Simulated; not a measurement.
Working through a ladder of methods at one geometry of C₃H₆BN, SMILES CN=C1BC1

Computed with the program's Python interface.

Typed at the interpreter:
```pycon
>>> from pathlib import Path
>>> import dft
>>> import numpy as np
>>> system = (
...     dft.Crystal.molecule()
...     .atom('C', [-0.7888, 1.6502, -0.4539])
...     .atom('N', [-1.1451, 0.285, -0.4117])
...     .atom('C', [-0.2955, -0.5627, -0.04])
...     .atom('B', [0.2887, -2.1065, 0.2996])
...     .atom('C', [1.0833, -0.9097, 0.438])
...     .atom('H', [0.0027, 1.8931, -1.1713])
...     .atom('H', [-0.5378, 2.0689, 0.5494])
...     .atom('H', [-1.692, 2.265, -0.8289])
...     .atom('H', [0.025, -3.2633, 0.4097])
...     .atom('H', [1.8699, -0.7887, -0.2951])
...     .atom('H', [1.2549, -0.5884, 1.5248])
... )
>>> calc = system.calculation().basis(gaussian='cc-pVDZ')
>>> print('functional    E (Ha)        dipole (D)   HOMO (eV)  LUMO (eV)')
functional    E (Ha)        dipole (D)   HOMO (eV)  LUMO (eV)
>>> for name in ['cam_b3lyp', 'pbe0', 'blyp', 'lda', 'revpbe', 'r2scan']:
...     summary = calc.functional(name).forces().orbitals().run(threads=1, runs_dir='runs').report
...     lines = Path(summary['orbitals_path']).read_text().splitlines()
...     field_of = lambda key: [line.split('=')[1].strip() for line in lines if line.startswith(key)]
...     orbitals = [(27.211386 * float(e), s, float(n)) for e, s, n in zip(field_of('Ene='), field_of('Spin='), field_of('Occup='))]
...     homo = max(e for e, _, n in orbitals if n > 0.5)
...     lumo = min(e for e, _, n in orbitals if n < 0.5)
...     dipole = 4.803205 * np.linalg.norm(summary['charge_distribution']['dipole_moment_e_ang'])
...     print(f'{name:10s} {summary["free_energy_ev"] / 27.211386246:14.6f} {dipole:9.3f} {homo:11.3f} {lumo:10.3f}')
...
cam_b3lyp     -197.276093     2.478      -6.838     -0.869
pbe0          -197.154884     2.478      -5.539     -2.061
blyp          -197.300706     2.281      -4.141     -2.824
lda           -195.550825     2.425      -4.350     -3.216
revpbe        -197.346839     2.328      -4.249     -2.927
r2scan        -197.275785     2.440      -4.498     -2.754
```

Caveats:
- Total energies depend on the basis set; only differences at equal settings carry meaning.
- The geometry is a force-field or estimated start, not a minimum of this method, and the basis set is short of its limit. A lower total doesn't mark the better method: functionals have no common bound, and MP2 and coupled cluster aren't variational.
- Levels such as HOMO and LUMO are orbital energies: with these approximate functionals they aren't the ionisation energy and electron affinity, and their gap isn't the fundamental gap.
- The whole script took 26 s on 1 thread of Arm Neoverse V1 (shared host), peak memory 0.27 GiB.
